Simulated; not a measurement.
**Mg2Zr3: one candidate of a structure search**

Where does this trial cell of Mg2Zr3 go when cell and atoms are let free?

Method: DFT PBE, scalar-relativistic, plane waves, PAW.

1 further run of the same task is left out (it didn't finish).

## (1) The structure to begin with

It takes space group Pm-3m (No. 221, cubic). Conventional cell: a = 4.395 Å, b = 4.395 Å, c = 4.395 Å, α = 90.00°, β = 90.00°, γ = 90.00°. Around Mg (site symmetry m-3m) lie 12 Zr at 3.11 Å. Mg (site symmetry m-3m) has 6 Zr at 2.20 Å as nearest neighbours. Around Zr (site symmetry 4/mmm) lie 2 Mg at 2.20 Å.

Coordinates:

```
Mg Zr
1.0
     4.39543    0.00000    0.00000
     0.00000    4.39543    0.00000
     0.00000    0.00000    4.39543
Mg Zr
2 3
Cartesian
  0.0000 0.0000 0.0000
  2.1977 2.1977 2.1977
  0.0000 2.1977 2.1977
  2.1977 0.0000 2.1977
  2.1977 2.1977 0.0000
```

A structure generator made this guess: random cell by space group and Wyckoff sites (Pm-3m, No. 221). The dimensions are guesses.

## (2) Probe: one point on a coarse mesh

input.yaml

```yaml
crystal:
  lattice:
    - [4.3954256, 0.0, 0.0]
    - [0.0, 4.3954256, 0.0]
    - [0.0, 0.0, 4.3954256]
  atoms:
    - { symbol: Mg, position: [0.0, 0.0, 0.0] }
    - { symbol: Mg, position: [0.5, 0.5, 0.5] }
    - { symbol: Zr, position: [0.0, 0.5, 0.5] }
    - { symbol: Zr, position: [0.5, 0.0, 0.5] }
    - { symbol: Zr, position: [0.5, 0.5, 0.0] }
basis:
  ecutwfc: 420
kpoints:
  mp_grid: { grid: [4, 4, 4] }
hamiltonian:
  xc: pbe
scf:
  occupations: { method: gaussian, width: 0.1 }
  lower_state_search: "off"
output:
  forces: true
  stress: true
  eigenvalues: true
```

The run is started by

```console
dft run input.yaml --threads 1 --pin off --max-ram 2560MiB --backend cpu --events-out ev --progress --plain --runs-dir out
```

What it wrote:

```text
[... 33 lines left out ...]
SCF 1 converged in 8 iterations: F = -16388.016135 eV  dr2 = 1.17e-8
SCF converged after 8 iterations
Free energy (F): -16388.016135 eV
Harris-Foulkes:  -16388.016135 eV  (|F-HF|=8.90e-9)
Internal energy: -16387.964863 eV  (E = F + TS)
E sigma→0 (E₀):  -16387.990499 eV
Entropy (-TS):   -0.051272 eV (-10.254 meV/atom)
Fermi energy:    14.696637 eV
--- Per-component energies (eV) ---
  E_band       = -777.230633
  E_kinetic    = 1188.542771
  E_local      = -4933.844507  (includes V_loc(G=0)·N_el)
  E_nonlocal   = 442.519290
  E_hartree    = 1740.944126
  E_xc         = -555.578169
  E_vxc        = -664.799548  (∫ρ·V_xc dr)
  E_paw        = -9445.996583  (= ΣΔE_a)
  E_vpaw       = -291.540661  (= ΣTr[D̂ρ^β])
  E_aug_tail   = 0.000077  (compensation charges beyond the density's cutoff)
  E_ewald      = -4824.551867
  E_smearing   = -0.051272  (= −TS)
  E_closure    = -0.000000  (closes the sum)
  Σ components = -16388.016135   (vs F -16388.016135, Δ=0.00e0)
--- Forces (eV/Å), atoms counted from 1 ---
  atom   1  Mg    -0.00000000    -0.00000000    -0.00000000
  atom   2  Mg     0.00000000     0.00000000    -0.00000000
  atom   3  Zr     0.00000000     0.00000000    -0.00000000
  atom   4  Zr     0.00000000    -0.00000000    -0.00000000
  atom   5  Zr     0.00000000    -0.00000000     0.00000000
  max |Σ_I F_I| component: 1.04e-28 eV/Å
--- Stress (GPa, compression-positive) ---
       55.735696       0.000000       0.000000
        0.000000      55.735696       0.000000
        0.000000       0.000000      55.735696
  P = ⅓ Tr σ = 55.7357 GPa (557.357 kbar)
--- Band table (eV; the first three rows and the last of 10) ---
  k-point 0: bands = ["-61.5511", "-59.6784", "-33.5430", "-33.3309", "-33.3309", "-28.3907", "-28.3907", "-28.3907", "-26.4325", "-26.4325", "-26.4325", "-12.1824", "-12.1824", "-12.1824", "-11.3635", "-11.3635", "-11.3635", "-11.2341", "-11.2341", "-11.2341", "8.4083", "10.5219", "12.1728", "12.1728", "12.1728", "12.9758", "12.9758", "16.8066", "16.8066", "16.8066", "17.2491", "17.2492", "17.2492", "17.4829"]
  k-point 1: bands = ["-61.5510", "-59.6784", "-33.5239", "-33.3764", "-33.3306", "-28.3905", "-28.3905", "-28.3371", "-26.4324", "-26.4324", "-26.4324", "-12.1412", "-12.1264", "-12.1264", "-11.3987", "-11.3987", "-11.3851", "-11.3747", "-11.2672", "-11.2672", "9.0787", "10.9913", "12.3540", "12.6428", "12.6446", "12.6446", "13.6282", "15.5942", "15.5942", "15.8766", "16.6375", "16.6643", "17.5262", "17.6436"]
  k-point 2: bands = ["-61.5508", "-59.6784", "-33.4728", "-33.4535", "-33.3303", "-28.3902", "-28.3902", "-28.2838", "-26.4324", "-26.4324", "-26.4323", "-12.0735", "-12.0584", "-12.0584", "-11.5617", "-11.4603", "-11.4603", "-11.3858", "-11.2858", "-11.2858", "10.4200", "10.9648", "12.2205", "12.5719", "13.4475", "13.4475", "14.6479", "14.6479", "14.6624", "14.8448", "16.1025", "16.1268", "17.0730", "17.0730"]
  k-point 9: bands = ["-61.5503", "-59.6783", "-33.4517", "-33.4517", "-33.4517", "-28.2831", "-28.2831", "-28.2831", "-26.4328", "-26.4328", "-26.4328", "-12.8404", "-11.8677", "-11.8677", "-11.8677", "-11.6549", "-11.6549", "-11.0628", "-11.0628", "-11.0628", "10.9409", "11.3999", "11.3999", "11.3999", "15.1181", "15.1181", "15.1181", "15.4604", "15.4604", "15.4604", "16.1556", "16.2233", "16.2233", "16.2233"]
```

Run time: 1.9 s. Hardware: 1 thread of Arm Neoverse V1, shared host; peak memory 0.32 GiB.

From the probe: pressure 55.7 GPa, largest force 0.00 eV/Å, gap on this mesh none (metal). A guess like this is first relaxed loosely on the coarse mesh.

## (3) Coarse relaxation

Edit input.yaml of step 2 so:

```diff
@@ -24 +24,6 @@
   eigenvalues: true
+relax:
+  adjacent_minimum: "off"
+  f_tol: 0.04
+  max_steps: 70
+  cell: { stress_tol: 0.4 }
```

The run is started by

```console
dft run input.yaml --threads 1 --pin off --max-ram 2560MiB --backend cpu --events-out ev --progress --plain --runs-dir out
```

What it wrote:

```text
Warning: RAYON_NUM_THREADS=1 ignored (pool sized by the plan → 1); use --threads N
Engine: dft, aarch64-unknown-linux-gnu
Pseudopotentials: kind: paw
Pseudopotential: Mg, paw, valence charge 10, recommended cutoff 420 eV (normal), Mg.paw
Pseudopotential: Zr, paw, valence charge 12, recommended cutoff 420 eV (normal), Zr.paw
Functional definition: PBE
  parameter kappa = 0.804
  parameter beta = 0.06672455060314922
  exchange = pbe_x(kappa = kappa, mu = beta*pi^2/3)
  correlation = pbe_c(beta = beta)
Crystal: 5 atoms, lattice volume = 84.919 Å³
Basis set: ecut = 420 eV, 1647 PW (Γ), exchange–correlation on 60×60×60 points (8 copies of the dense FFT grid, shifted against one another)
Bands: 34, of which v1, the nominal top of the filled ones, is band 28 counted from 1 (27 counted from 0)
Symmetry: 48 space group operations
Space group: Pm-3m (ITA 221), of the structure as read, at distance tolerance 4.4e-5 Å
k-points: 10 of 64
Non-local potential: Mg, projectors of the file, l = 0: 3, l = 1: 2, l = 2: 1
Non-local potential: Zr, projectors of the file, l = 0: 3, l = 1: 2, l = 2: 2, l = 3: 2
PAW form: soft (Blöchl's): semilocal exchange-correlation on the pseudo side does not see the compensation charge
PAW one-centre angular grid: Mg, 110 points (default); XC on 64 Gauss nodes
PAW one-centre angular grid: Zr, 590 points (default); XC on 64 Gauss nodes
Initial density: superposition of atomic densities (neutral atoms: chi_scale 0, normalization atom), corrected by the library's trained network
Initial wavefunctions: pseudopotential atomic-orbital guess
Functional: x = pbe(κ = 0.804, μ = 0.2195149727645171), c = pbe(β = 0.06672455060314922)
SCF iter   1: F=—  HF=-16388.152895 eV  |F-HF|=—  |Δ(HF+E_count)|=         —  Δρ=1.30e-2  dr2=5.01e-1  ethr=1.77e-3  ⟨swp⟩=5.2  Hψ=1375  notcnv=0
preconditioner: auto → Kerker (q_TF=auto, 2.545 Å⁻¹)  [metal: Δε(μ)=0.090 eV  Ē_g=3.555 eV  σ=0.100 eV  W_gap=0.44  n_scr=26 (ndim 8)  ℏωp=16.1 eV  f_vac=0.000  D(μ)=7.87/eV (n_scr^D=92)]
SCF iter   2: F=—  HF=-16388.069112 eV  |F-HF|=—  |Δ(HF+E_count)|=   8.38e-2  Δρ=8.09e-3  dr2=2.03e-1  ethr=8.95e-4  ⟨swp⟩=2.0  Hψ=451  notcnv=0  defer=3
SCF iter   3: F=—  HF=-16388.016966 eV  |F-HF|=—  |Δ(HF+E_count)|=   5.21e-2  Δρ=1.88e-3  dr2=2.73e-3  ethr=3.63e-4  ⟨swp⟩=2.1  Hψ=488  notcnv=0  defer=3
SCF iter   4: F=—  HF=-16388.016092 eV  |F-HF|=—  |Δ(HF+E_count)|=   8.74e-4  Δρ=6.17e-4  dr2=4.57e-4  ethr=4.87e-6  ⟨swp⟩=2.0  Hψ=562  notcnv=0  defer=2
SCF iter   5: F=—  HF=-16388.015962 eV  |F-HF|=—  |Δ(HF+E_count)|=   1.30e-4  Δρ=1.69e-4  dr2=3.54e-5  ethr=8.17e-7  ⟨swp⟩=2.0  Hψ=605  notcnv=0  defer=2
SCF iter   6: F=—  HF=-16388.016136 eV  |F-HF|=—  |Δ(HF+E_count)|=   1.74e-4  Δρ=4.57e-5  dr2=3.11e-6  ethr=6.31e-8  ⟨swp⟩=2.1  Hψ=434  notcnv=0  defer=4
SCF iter   7: F=—  HF=-16388.016135 eV  |F-HF|=—  |Δ(HF+E_count)|=   6.22e-7  Δρ=1.44e-5  dr2=4.34e-7  ethr=5.55e-9  ⟨swp⟩=2.3  Hψ=521  notcnv=0  defer=4
SCF iter   8: F=-16388.016135 eV  HF=-16388.016135 eV  |F-HF|=8.90e-9  |Δ(HF+E_count)|=   9.25e-8  Δρ=2.90e-6  dr2=1.17e-8  ethr=1.79e-10  ⟨swp⟩=6.2  Hψ=1288  notcnv=0
SCF 1 converged in 8 iterations: F = -16388.016135 eV  dr2 = 1.17e-8
relax step   1: F+E_penalty+E_count = -16388.01613536 eV  Δ(F+E_penalty+E_count) = +0.000e0 eV  max|allowed force component| = 2.802e-29 eV/Å  Δτ_max = 0.0000 Å  P = +55.736 GPa  Ω = 84.919 Å³  (8 SCF iters, dr2 threshold 1.00e-7 eV, accepted)
Crystal: 5 atoms, lattice volume = 97.953 Å³
Basis set: ecut = 420 eV, 1935 PW (Γ), exchange–correlation on 60×60×60 points (8 copies of the dense FFT grid, shifted against one another)
Initial density: handed on by an earlier stage of this run
Initial wavefunctions: those handed on with the density
iter 1 solved again at ethr=3.04e-4 eV; its pass at ethr=3.10e-3 eV (dr2=1.70e-1 eV) is discarded
SCF iter   1: F=—  HF=-16391.490390 eV  |F-HF|=—  |Δ(HF+E_count)|=         —  Δρ=8.56e-3  dr2=1.71e-1  ethr=3.04e-4  ⟨swp⟩=1.3  Hψ=1745  notcnv=0
preconditioner: auto → Kerker (q_TF=auto, 2.486 Å⁻¹)  [metal: Δε(μ)=0.017 eV  Ē_g=3.224 eV  σ=0.100 eV  W_gap=0.10  n_scr=26 (ndim 8)  ℏωp=15.0 eV  f_vac=0.000  D(μ)=8.81/eV (n_scr^D=92)]
SCF iter   2: F=—  HF=-16391.463250 eV  |F-HF|=—  |Δ(HF+E_count)|=   2.71e-2  Δρ=5.18e-3  dr2=6.62e-2  ethr=3.04e-4  ⟨swp⟩=1.1  Hψ=341  notcnv=0
SCF iter   3: F=—  HF=-16391.445200 eV  |F-HF|=—  |Δ(HF+E_count)|=   1.81e-2  Δρ=8.72e-4  dr2=1.69e-3  ethr=1.18e-4  ⟨swp⟩=2.0  Hψ=425  notcnv=0
SCF iter   4: F=—  HF=-16391.444624 eV  |F-HF|=—  |Δ(HF+E_count)|=   5.76e-4  Δρ=2.57e-4  dr2=6.87e-5  ethr=3.01e-6  ⟨swp⟩=2.0  Hψ=431  notcnv=0
SCF iter   5: F=—  HF=-16391.445127 eV  |F-HF|=—  |Δ(HF+E_count)|=   5.03e-4  Δρ=7.61e-5  dr2=6.40e-6  ethr=1.23e-7  ⟨swp⟩=2.0  Hψ=567  notcnv=0
SCF iter   6: F=-16391.445125 eV  HF=-16391.445125 eV  |F-HF|=8.70e-8  |Δ(HF+E_count)|=   2.11e-6  Δρ=1.85e-5  dr2=2.32e-7  ethr=8.93e-10  ⟨swp⟩=4.3  Hψ=1639  notcnv=0
SCF 2 converged in 6 iterations: F = -16391.445125 eV  dr2 = 2.32e-7
relax step   2: F+E_penalty+E_count = -16391.44512460 eV  Δ(F+E_penalty+E_count) = -3.429e0 eV  max|allowed force component| = 3.237e-29 eV/Å  Δτ_max = 0.0000 Å  P = +30.217 GPa  Ω = 97.953 Å³  energy of the carried Pulay correction = -2.226e-3 eV  (6 SCF iters, dr2 threshold 5.00e-7 eV, accepted)
Crystal: 5 atoms, lattice volume = 112.258 Å³
Basis set: ecut = 420 eV, 2109 PW (Γ), exchange–correlation on 60×60×60 points (8 copies of the dense FFT grid, shifted against one another)
iter 1 solved again at ethr=3.60e-4 eV; its pass at ethr=3.10e-3 eV (dr2=2.02e-1 eV) is discarded
SCF iter   1: F=—  HF=-16393.372367 eV  |F-HF|=—  |Δ(HF+E_count)|=         —  Δρ=7.53e-3  dr2=2.02e-1  ethr=3.60e-4  ⟨swp⟩=1.2  Hψ=1774  notcnv=0
preconditioner: auto → Kerker (q_TF=auto, 2.430 Å⁻¹)  [metal: Δε(μ)=0.031 eV  Ē_g=2.933 eV  σ=0.100 eV  W_gap=0.17  n_scr=26 (ndim 8)  ℏωp=14.0 eV  f_vac=0.000  D(μ)=7.73/eV (n_scr^D=80)]
SCF iter   2: F=—  HF=-16393.341445 eV  |F-HF|=—  |Δ(HF+E_count)|=   3.09e-2  Δρ=4.54e-3  dr2=7.84e-2  ethr=3.60e-4  ⟨swp⟩=1.0  Hψ=340  notcnv=0
SCF iter   3: F=—  HF=-16393.322691 eV  |F-HF|=—  |Δ(HF+E_count)|=   1.88e-2  Δρ=7.68e-4  dr2=9.57e-4  ethr=1.40e-4  ⟨swp⟩=2.0  Hψ=418  notcnv=0
SCF iter   4: F=—  HF=-16393.322376 eV  |F-HF|=—  |Δ(HF+E_count)|=   3.16e-4  Δρ=2.39e-4  dr2=1.14e-4  ethr=1.71e-6  ⟨swp⟩=2.0  Hψ=546  notcnv=0
SCF iter   5: F=—  HF=-16393.322418 eV  |F-HF|=—  |Δ(HF+E_count)|=   4.28e-5  Δρ=7.56e-5  dr2=1.08e-5  ethr=2.03e-7  ⟨swp⟩=2.0  Hψ=620  notcnv=0
SCF iter   6: F=—  HF=-16393.322415 eV  |F-HF|=—  |Δ(HF+E_count)|=   3.71e-6  Δρ=2.41e-5  dr2=1.21e-6  ethr=1.93e-8  ⟨swp⟩=2.0  Hψ=571  notcnv=0
SCF iter   7: F=-16393.322414 eV  HF=-16393.322414 eV  |F-HF|=5.49e-10  |Δ(HF+E_count)|=   1.60e-7  Δρ=5.05e-6  dr2=2.53e-8  ethr=8.93e-10  ⟨swp⟩=5.2  Hψ=1317  notcnv=0
SCF 3 converged in 7 iterations: F = -16393.322414 eV  dr2 = 2.53e-8
relax step   3: F+E_penalty+E_count = -16393.32241449 eV  Δ(F+E_penalty+E_count) = -1.877e0 eV  max|allowed force component| = 1.320e-28 eV/Å  Δτ_max = 0.0000 Å  P = +13.282 GPa  Ω = 112.258 Å³  energy of the carried Pulay correction = -4.333e-3 eV  (7 SCF iters, dr2 threshold 5.00e-7 eV, accepted)
[... 12 lines left out ...]
relax step   4: F+E_penalty+E_count = -16394.03419525 eV  Δ(F+E_penalty+E_count) = -7.118e-1 eV  max|allowed force component| = 1.532e-29 eV/Å  Δτ_max = 0.0000 Å  P = +1.984 GPa  Ω = 128.310 Å³  energy of the carried Pulay correction = -6.367e-3 eV  (7 SCF iters, dr2 threshold 5.00e-7 eV, accepted)
[... 12 lines left out ...]
relax step   5: F+E_penalty+E_count = -16394.05712236 eV  Δ(F+E_penalty+E_count) = -2.293e-2 eV  max|allowed force component| = 7.060e-30 eV/Å  Δτ_max = 0.0000 Å  P = +0.307 GPa  Ω = 131.611 Å³  energy of the carried Pulay correction = -6.750e-3 eV  (6 SCF iters, dr2 threshold 5.00e-7 eV, accepted)
[... 11 lines left out ...]
relax step   6: F+E_penalty+E_count = -16394.09981810 eV  Δ(F+E_penalty+E_count) = -4.270e-2 eV  max|allowed force component| = 1.180e-29 eV/Å  Δτ_max = 0.0000 Å  P = +0.830 GPa  Ω = 131.611 Å³  stress off target by 8.30e-1 GPa  SCF on the basis re-selected at this cell (its energy is not comparable with the rows above)  (6 SCF iters)
[... 12 lines left out ...]
relax step   7: F+E_penalty+E_count = -16394.10458236 eV  Δ(F+E_penalty+E_count) = -4.764e-3 eV  max|allowed force component| = 1.294e-29 eV/Å  Δτ_max = 0.0000 Å  P = +0.074 GPa  Ω = 133.359 Å³  energy of the carried Pulay correction = -1.209e-4 eV  (6 SCF iters, dr2 threshold 5.00e-7 eV, accepted)
iter 1 solved again at ethr=9.61e-8 eV; its pass at ethr=3.10e-3 eV (dr2=5.38e-5 eV) is discarded
SCF iter   1: F=—  HF=-16394.104741 eV  |F-HF|=—  |Δ(HF+E_count)|=         —  Δρ=2.99e-5  dr2=5.35e-8  ethr=9.61e-8  ⟨swp⟩=3.2  Hψ=2358  notcnv=0
preconditioner: auto → Kerker (q_TF=auto, 2.361 Å⁻¹)  [metal: Δε(μ)=0.030 eV  Ē_g=2.570 eV  σ=0.100 eV  W_gap=0.17  n_scr=26 (ndim 8)  ℏωp=12.9 eV  f_vac=0.000  D(μ)=8.83/eV (n_scr^D=80)]
SCF iter   2: F=—  HF=-16394.104715 eV  |F-HF|=—  |Δ(HF+E_count)|=   2.65e-5  Δρ=1.52e-5  dr2=1.49e-8  ethr=9.55e-11  ⟨swp⟩=2.2  Hψ=625  notcnv=0
iter 3 did not close the SCF: its close was put off for the readings that it lacked (scf_convergence_deferred on its scf_iter line)
SCF iter   3: F=-16394.104716 eV  HF=-16394.104716 eV  |F-HF|=1.60e-10  |Δ(HF+E_count)|=   1.19e-6  Δρ=6.31e-7  dr2=4.24e-10  ethr=2.66e-11  ⟨swp⟩=3.0  Hψ=617  notcnv=0
iter 4 did not close the SCF: its close was put off for the readings that it lacked (scf_convergence_deferred on its scf_iter line)
SCF iter   4: F=-16394.104716 eV  HF=-16394.104716 eV  |F-HF|=1.02e-10  |Δ(HF+E_count)|=  9.09e-11  Δρ=2.72e-7  dr2=1.23e-10  ethr=1.00e-12  ⟨swp⟩=2.0  Hψ=538  notcnv=0
iter 5 did not close the SCF: its close was put off for the readings that it lacked (scf_convergence_deferred on its scf_iter line)
SCF iter   5: F=-16394.104716 eV  HF=-16394.104716 eV  |F-HF|=7.28e-12  |Δ(HF+E_count)|=  1.31e-10  Δρ=7.28e-8  dr2=8.53e-12  ethr=1.00e-12  ⟨swp⟩=1.6  Hψ=346  notcnv=0
SCF iter   6: F=-16394.104716 eV  HF=-16394.104716 eV  |F-HF|=0.00e0  |Δ(HF+E_count)|=    0.00e0  Δρ=1.80e-8  dr2=3.06e-13  ethr=1.00e-12  ⟨swp⟩=1.8  Hψ=862  notcnv=0
SCF 8 converged in 6 iterations: F = -16394.104716 eV  dr2 = 3.06e-13
relax step   8: F+E_penalty+E_count = -16394.10471580 eV  Δ(F+E_penalty+E_count) = -1.334e-4 eV  max|allowed force component| = 1.856e-29 eV/Å  Δτ_max = 0.0000 Å  P = +0.073 GPa  Ω = 133.359 Å³  stress off target by 7.34e-2 GPa  SCF on the basis re-selected at this cell (its energy is not comparable with the rows above)  (6 SCF iters)
basis re-selected at this cell: Δ(F+E_penalty+E_count) = -1.334e-4 eV, ΔP = -0.001 GPa vs the last step (what re-selecting the basis moved, of the pressure what is left beyond the Pulay correction that the steps carried, after the strain that the cell walked since its last selection, with what the two solves' SCF thresholds leave and, on support functions, any second-order correction that the steps lacked; it is no measure of the basis error at this ecutwfc). This SCF's stress stands 7.34e-2 GPa from its target on what of the cell is left free (relax.cell.stress_tol is 4.00e-1 GPa) and its largest allowed force component is 1.86e-29 eV/Å (relax.f_tol is 4.00e-2 eV/Å): within both
SCF converged after 6 iterations
Free energy (F): -16394.104716 eV
Harris-Foulkes:  -16394.104716 eV  (|F-HF|=0.00e0)
Internal energy: -16394.060554 eV  (E = F + TS)
E sigma→0 (E₀):  -16394.082635 eV
Entropy (-TS):   -0.044162 eV (-8.832 meV/atom)
Fermi energy:    8.448619 eV
--- Per-component energies (eV) ---
  E_band       = -1135.153147
  E_kinetic    = 1139.772680
  E_local      = -5894.490215  (includes V_loc(G=0)·N_el)
  E_nonlocal   = 434.653680
  E_hartree    = 2059.215496
  E_xc         = -537.107862
  E_vxc        = -639.775126  (∫ρ·V_xc dr)
  E_paw        = -9445.441349  (= ΣΔE_a)
  E_vpaw       = -293.745218  (= ΣTr[D̂ρ^β])
  E_aug_tail   = 0.000070  (compensation charges beyond the density's cutoff)
  E_ewald      = -4150.663053
  E_smearing   = -0.044162  (= −TS)
  E_closure    = -0.000000  (closes the sum)
  Σ components = -16394.104716   (vs F -16394.104716, Δ=0.00e0)
--- Forces (eV/Å), atoms counted from 1 ---
  atom   1  Mg     0.00000000    -0.00000000     0.00000000
  atom   2  Mg     0.00000000     0.00000000    -0.00000000
  atom   3  Zr    -0.00000000     0.00000000     0.00000000
  atom   4  Zr     0.00000000     0.00000000     0.00000000
  atom   5  Zr     0.00000000    -0.00000000     0.00000000
  max |Σ_I F_I| component: 3.34e-29 eV/Å
--- Stress (GPa, compression-positive) ---
        0.073376      -0.000000       0.000000
       -0.000000       0.073376      -0.000000
        0.000000      -0.000000       0.073376
  P = ⅓ Tr σ = 0.0734 GPa (0.734 kbar)
--- Band table (eV; the first three rows and the last of 10) ---
  k-point 0: bands = ["-66.9117", "-66.1481", "-40.7089", "-40.6789", "-40.6789", "-33.6638", "-33.6638", "-33.6638", "-32.9212", "-32.9212", "-32.9212", "-18.8028", "-18.8028", "-18.8028", "-18.6828", "-18.6828", "-18.6828", "-18.6025", "-18.6025", "-18.6025", "2.9908", "5.5400", "7.3494", "7.3494", "7.3494", "7.6041", "7.6041", "9.2801", "9.2801", "9.2801", "10.2095", "10.2095", "10.2095", "10.3493"]
  k-point 1: bands = ["-66.9117", "-66.1481", "-40.7053", "-40.6834", "-40.6789", "-33.6638", "-33.6638", "-33.6638", "-32.9212", "-32.9212", "-32.9173", "-18.7871", "-18.7871", "-18.7801", "-18.6881", "-18.6881", "-18.6839", "-18.6390", "-18.6136", "-18.6136", "3.4121", "5.6796", "7.0547", "7.4671", "7.5251", "7.5251", "8.0079", "8.7627", "8.7627", "8.8723", "9.7901", "9.9452", "10.3214", "10.3214"]
  k-point 2: bands = ["-66.9117", "-66.1481", "-40.6989", "-40.6909", "-40.6788", "-33.6638", "-33.6638", "-33.6638", "-32.9212", "-32.9212", "-32.9134", "-18.7659", "-18.7659", "-18.7165", "-18.7164", "-18.6988", "-18.6988", "-18.6850", "-18.6247", "-18.6247", "4.1951", "5.1760", "6.9459", "7.6079", "7.8600", "7.8600", "8.2483", "8.2483", "8.3179", "8.6660", "9.4821", "9.6677", "10.1509", "10.1509"]
  k-point 9: bands = ["-66.9117", "-66.1481", "-40.6908", "-40.6908", "-40.6908", "-33.6638", "-33.6638", "-33.6638", "-32.9133", "-32.9133", "-32.9133", "-18.9003", "-18.7835", "-18.7835", "-18.7835", "-18.6217", "-18.6217", "-18.6168", "-18.6168", "-18.6168", "5.9777", "5.9777", "5.9777", "6.0440", "7.2495", "8.4256", "8.4256", "8.4256", "9.1897", "9.1897", "9.1897", "9.5414", "9.5414", "9.5414"]
--- Relaxed structure (6 steps of the walk, 6 accepted, 2 SCFs on fresh bases) ---
  F+E_penalty+E_count = -16394.10471580 eV   max|allowed force component| = 1.856e-29 eV/Å   (the final SCF, on the basis selected at the relaxed cell)
  cell:  # Å, volume = 133.3587 Å³
    - [5.109053304590145, -6.219148778750446e-35, 3.5308715647099315e-33]
    - [2.2489244454771783e-33, 5.1090533045901445, -1.2839532962581574e-34]
    - [3.5308715647099315e-33, -1.2839532962581574e-34, 5.1090533045901445]
  atoms:
    - { symbol: Mg, position: [2.55369137791638e-35, 1.7515264813572938e-36, 2.2821191938999105e-36] }
    - { symbol: Mg, position: [0.5, 0.5000000000000001, 0.5000000000000001] }
    - { symbol: Zr, position: [-7.097390692924701e-36, 0.5000000000000001, 0.5000000000000001] }
    - { symbol: Zr, position: [0.5, 2.1109602538261275e-37, 0.5000000000000001] }
    - { symbol: Zr, position: [0.5, 0.5000000000000001, -3.4231787911138926e-37] }
```

Wall time 18 s (1 thread of Arm Neoverse V1, shared host); peak memory 0.38 GiB.

Step by step:

| step | energy from step 1 (eV/cell) | largest force component (eV/Å) | pressure (GPa) | volume (Å³) |
| --- | --- | --- | --- | --- |
| 1 | 0.0000 | 0.0000 | 55.74 | 84.92 |
| 2 | -3.4290 | 0.0000 | 30.22 | 97.95 |
| 3 | -5.3063 | 0.0000 | 13.28 | 112.26 |
| 4 | -6.0181 | 0.0000 | 1.98 | 128.31 |
| 5 | -6.0410 | 0.0000 | 0.31 | 131.61 |
| 6 | -6.0837 | 0.0000 | 0.83 | 131.61 |
| 7 | -6.0884 | 0.0000 | 0.07 | 133.36 |
| 8 | -6.0886 | 0.0000 | 0.07 | 133.36 |

Step 1 is the start. Steps 6, 8 each repeat the geometry before them on a plane-wave basis chosen anew, so the energy can jump there without any move.

|  | before | after | change |
| --- | --- | --- | --- |
| a (Å) | 4.395 | 5.109 | +16.2 % |
| b (Å) | 4.395 | 5.109 | +16.2 % |
| c (Å) | 4.395 | 5.109 | +16.2 % |
| volume (Å³/atom) | 16.98 | 26.67 | +57.0 % |
| shortest distance (Å) | 2.198 | 2.555 | +16.2 % |
| space group (0.01 Å) | Pm-3m | Pm-3m | same |

The run keeps the 48 symmetry operations of the start, so it could not have lowered the symmetry.

(Continued in part 2 of 2.)
